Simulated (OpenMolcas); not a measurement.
# C: a chain of runs

Wanted: a series of 9 runs (ROHF/6-31G*, CASSCF(4,4)/6-31G*, CASPT2(4,4)/6-31G*, CASPT2[IPEA 0](4,4)/6-31G*, SC-NEVPT2(4,4)/6-31G*, PC-NEVPT2(4,4)/6-31G*, MC-PDFT[tPBE](4,4)/6-31G*, MC-PDFT[ftPBE](4,4)/6-31G*, and more) of C. 

Program for the calculation: OpenMolcas 26.06.

52 further runs of the same task are left out: 52 set aside as unsound or not needed.

## 1. The energy at ROHF/6-31G(d) (spherical functions) (run 1)

Contents of coord.xyz:

```xyz
1

C      0.000000     0.000000     0.000000
```

Contents of step1.inp:

```
* C Hartree-Fock
>>> EXPORT MOLCAS_PRINT=2
&GATEWAY
BASLIB = $CurrDir
COORD = coord.xyz
BASIS = 6-31Gs
GROUP = NoSym
&SEWARD
&SCF
UHF
SPIN = 3
PRORBITALS = 0
&RASSCF
FILEORB = $Project.UnaOrb
SPIN = 3
NACTEL = 2 0 0
INACTIVE = 2
RAS2 = 2
OUTORBITALS = Canonical
ORBLISTING = Few
```

The basis set 6-31G* is read from a file made from the Basis Set Exchange's data (not shown).

On the command line:

```sh
export MOLCAS_MEM=1860
pymolcas step1.inp > step1.log
```

The log of the run:

```text
--- Start Module: gateway ---
[...]
--- Stop Module: gateway /rc=_RC_ALL_IS_WELL_ ---
[...]
      Basis functions           14
[...]
--- Start Module: scf ---
[...]
       Convergence after  20 Iterations
[...]
::    Total SCF energy                                -37.6805766559
[...]
      Total spin, S                                     1.0015693819
[...]
--- Stop Module: scf /rc=_RC_ALL_IS_WELL_ ---
--- Start Module: rasscf ---
[...]
      Number of active orbitals                  2
[...]
      Spin quantum number                      1.0
[...]
      Active orbitals                            2
[...]
      Number of CSFs                             1
[...]
      Number of root(s) required                 1
[...]
      Convergence after  7 iterations
[...]
      printout of CI-coefficients larger than  0.05 for root  1
      energy=     -37.676885
      conf/sym  11     Coeff  Weight
             1  uu   1.00000 1.00000
      Natural orbitals and occupation numbers for root  1
      sym 1:   1.000000   1.000000
      ************************************************************************************************************************
      *                                                    Final results                                                     *
[...]
::    RASSCF root number  1 Total energy:    -37.67688504
[...]
      Total electronic charge=    6.000000
      Total            charge=   -0.000000
[...]
      Dipole Moment (debye):
      Origin of the operator (angstrom)=    0.0000    0.0000    0.0000
                   X=  1.1630E-13               Y=  9.0913E-14               Z= -4.9633E-15           Total=  1.4770E-13
      Quadrupole Moment (debye*angstrom):
[...]
--- Stop Module: rasscf /rc=_RC_ALL_IS_WELL_ ---
[...]
```

Wall time 1.7 s (1 thread of Intel Xeon 6975P-C (Granite Rapids), shared host); peak memory 0.37 GiB.

## 2. The C atom: a single-point energy at CASSCF(4,4)/6-31G(d) (spherical functions) (run 2)

coord.xyz is that of step 1.

Contents of step2.inp:

```
&gateway
  baslib
  $CurrDir
  coord
  coord.xyz
  basis
  6-31Gs
  group
  NoSym

&seward

&rasscf
  fileorb
  $CurrDir/step1.RasOrb
  spin
  3
  nactel
  4 0 0
  inactive
  1
  ras2
  4
  orblisting
  Few
  orbappear
  Compact
```

The basis set 6-31G* is read from a file made from the Basis Set Exchange's data (not shown).

Run the same way, it converges to -37.69576 Eh (log not shown).

## 3. The C atom: the energy at CASPT2(4,4)/6-31G(d) (spherical functions) (run 3)

coord.xyz is that of step 2.

Contents of step3.inp:

```
&GATEWAY
BasLib
$CurrDir
Coord
coord.xyz
Basis
6-31Gs
Group
NoSym
&SEWARD
&RASSCF
FileOrb
$CurrDir/step2.RasOrb
Spin
3
Nactel
4 0 0
Inactive
1
Ras2
4
OrbListing
Few
OrbAppear
Compact
&CASPT2
IPEA
0.25
Imaginary
0.1
Frozen
1
```

The basis set 6-31G* is read from a file made from the Basis Set Exchange's data (not shown).

On the command line:

```sh
export MOLCAS_MEM=1860
pymolcas step3.inp > step3.log
```

The log of the run:

```text
--- Start Module: gateway ---
[...]
--- Stop Module: gateway /rc=_RC_ALL_IS_WELL_ ---
[...]
      Basis functions           14
[...]
--- Start Module: rasscf ---
[...]
      Number of active orbitals                  4
[...]
      Spin quantum number                      1.0
[...]
      Active orbitals                            4
[...]
      Number of CSFs                            15
[...]
      Number of root(s) required                 1
[...]
      Convergence after  4 iterations
[...]
      printout of CI-coefficients larger than  0.05 for root  1
      energy=     -37.695762
      conf/sym  1111     Coeff  Weight
             1  2uu0  -0.98848 0.97710
            15  0uu2   0.15134 0.02290
      Natural orbitals and occupation numbers for root  1
      sym 1:   1.954192   1.000000   1.000000   0.045808
      ************************************************************************************************************************
      *                                                    Final results                                                     *
[...]
::    RASSCF root number  1 Total energy:    -37.69576219
[...]
      Total electronic charge=    6.000000
      Total            charge=   -0.000000
[...]
      Dipole Moment (debye):
      Origin of the operator (angstrom)=    0.0000    0.0000    0.0000
                   X=  1.2694E-13               Y=  7.2464E-14               Z= -4.4807E-15           Total=  1.4623E-13
      Quadrupole Moment (debye*angstrom):
[...]
--- Stop Module: rasscf /rc=_RC_ALL_IS_WELL_ ---
--- Start Module: caspt2 ---
[...]
 ###    WARNING: User changed nr of frozen orbitals.                         ###
 ###############################################################################
[...]
      E2 (Variational):          -0.0448433909
      Total energy:             -37.7406055827
[...]
      Reference weight:           0.98500
[...]
::    CASPT2 Root  1     Total energy:    -37.74060558
[...]
--- Stop Module: caspt2 /rc=_RC_ALL_IS_WELL_ ---
[...]
```

It took 1.3 s on 1 thread of Intel Xeon 6975P-C (Granite Rapids), shared host; peak memory 0.37 GiB.

Runs 4 to 8 aren't shown in full; the table further down has their settings and results.

## 4. The C atom: the energy at MRCI(4,4)/6-31G(d) (spherical functions) (run 9)

coord.xyz is that of step 3.

Contents of step9.inp:

```
* C MRCI
&GATEWAY
BasLib=$CurrDir
Coord=coord.xyz
Basis=6-31Gs
Group=NoSym
&SEWARD
&RASSCF
FileOrb=$CurrDir/step2.RasOrb
Spin=3
Nactel=4 0 0
Inactive=1
Ras2=4
OrbListing=Few
OrbAppear=Compact
&MOTRA
LumOrb
Frozen=1
&GUGA
Electrons=4
Spin=3
Inactive=0
Active=4
CIAll=1
&MRCI
SDCI
```

The basis set 6-31G* is read from a file made from the Basis Set Exchange's data (not shown).

On the command line:

```sh
export MOLCAS_MEM=1860
pymolcas step9.inp > step9.log
```

The log of the run:

```text
--- Start Module: gateway ---
[...]
--- Stop Module: gateway /rc=_RC_ALL_IS_WELL_ ---
[...]
      Basis functions           14
[...]
      Number of active orbitals                  4
[...]
      Spin quantum number                      1.0
[...]
      Active orbitals                            4
[...]
      Number of CSFs                            15
[...]
      Number of root(s) required                 1
[...]
      Convergence after  4 iterations
[...]
      printout of CI-coefficients larger than  0.05 for root  1
      energy=     -37.695762
      conf/sym  1111     Coeff  Weight
             1  2uu0  -0.98848 0.97710
            15  0uu2   0.15134 0.02290
      Natural orbitals and occupation numbers for root  1
      sym 1:   1.954192   1.000000   1.000000   0.045808
      ************************************************************************************************************************
      *                                                    Final results                                                     *
[...]
::    RASSCF root number  1 Total energy:    -37.69576219
[...]
      Dipole Moment (debye):
      Origin of the operator (angstrom)=    0.0000    0.0000    0.0000
                   X=  1.2694E-13               Y=  7.2464E-14               Z= -4.4807E-15           Total=  1.4623E-13
      Quadrupole Moment (debye*angstrom):
[...]
      *** WARNING: Default frozen orbitals is overwritten by user input.
      *** Default values:   1
[...]
--- Start Module: guga ---
[...]
--- Stop Module: guga /rc=_RC_ALL_IS_WELL_ ---
--- Start Module: mrci ---
[...]
       (But an ACPF correction will be computed)
       USE THE DEFAULT ACPF G-VALUE GFAC=  0.50000000000000000
[...]
                      CI ENERGY:   -37.75131244
[...]
                ACPF CORRECTION:    -0.00064883
[...]
      Total electronic charge=    6.000000
      Total            charge=   -0.000000
[...]
     ACPF CORRECTION:     -0.00064883
[...]
  CI State   1     Total energy:    -37.75131244     QDav:     -0.00131300     QACPF:     -0.00064883
[...]
--- Stop Module: mrci /rc=_RC_ALL_IS_WELL_ ---
[...]
```

Run time: 1.4 s. Hardware: 1 thread of Intel Xeon 6975P-C (Granite Rapids), shared host; peak memory 0.37 GiB.

## 5. All runs side by side

| run | level | active rule | inactive | energy (Eh) | dipole moment (D) of the reference | wall time |
| --- | --- | --- | --- | --- | --- | --- |
| 1 | ROHF/6-31G* (spherical functions) | – | – | -37.676885 | 0.00 | 1.7 s |
| 2 | CASSCF(4,4)/6-31G* (spherical functions) | full valence | 1 | -37.695762 | 0.00 | 1.1 s |
| 3 | CASPT2(4,4)/6-31G* (spherical functions) | full valence | 1 | -37.740606 | 0.00 | 1.3 s |
| 4 | CASPT2[IPEA 0](4,4)/6-31G* (spherical functions) | full valence | 1 | -37.744712 | 0.00 | 1.1 s |
| 5 | SC-NEVPT2(4,4)/6-31G* (spherical functions) | full valence | 1 | -37.739409 | 0.00 | 1.3 s |
| 6 | PC-NEVPT2(4,4)/6-31G* (spherical functions) | full valence | 1 | -37.739468 | 0.00 | 1.2 s |
| 7 | MC-PDFT[tPBE](4,4)/6-31G* (spherical functions) | full valence | 1 | -37.781122 | 0.00 | 1.2 s |
| 8 | MC-PDFT[ftPBE](4,4)/6-31G* (spherical functions) | full valence | 1 | -37.792525 | 0.00 | 1.3 s |
| 9 | MRCI(4,4)/6-31G* (spherical functions) | full valence | 1 | -37.751312 | 0.00 | 1.4 s |

## 6. What came out

```
                                     quantity         value
                  C atom, run 9: total energy  -37.75131 Eh
C atom, run 9: dipole moment (CASSCF density)        0.00 D
```

What this shows: Below the ROHF energy at the same shape and in the same basis (6-31G*): CASSCF(4,4) -18.9 mEh; CASPT2(4,4) -63.7 mEh; CASPT2[IPEA 0](4,4) -67.8 mEh; SC-NEVPT2(4,4) -62.5 mEh; PC-NEVPT2(4,4) -62.6 mEh; MRCI(4,4) -74.4 mEh. Active-space methods hold only the correlation inside their space unless a perturbation or CI step follows. All runs together took 12 s, the longest 1.7 s.
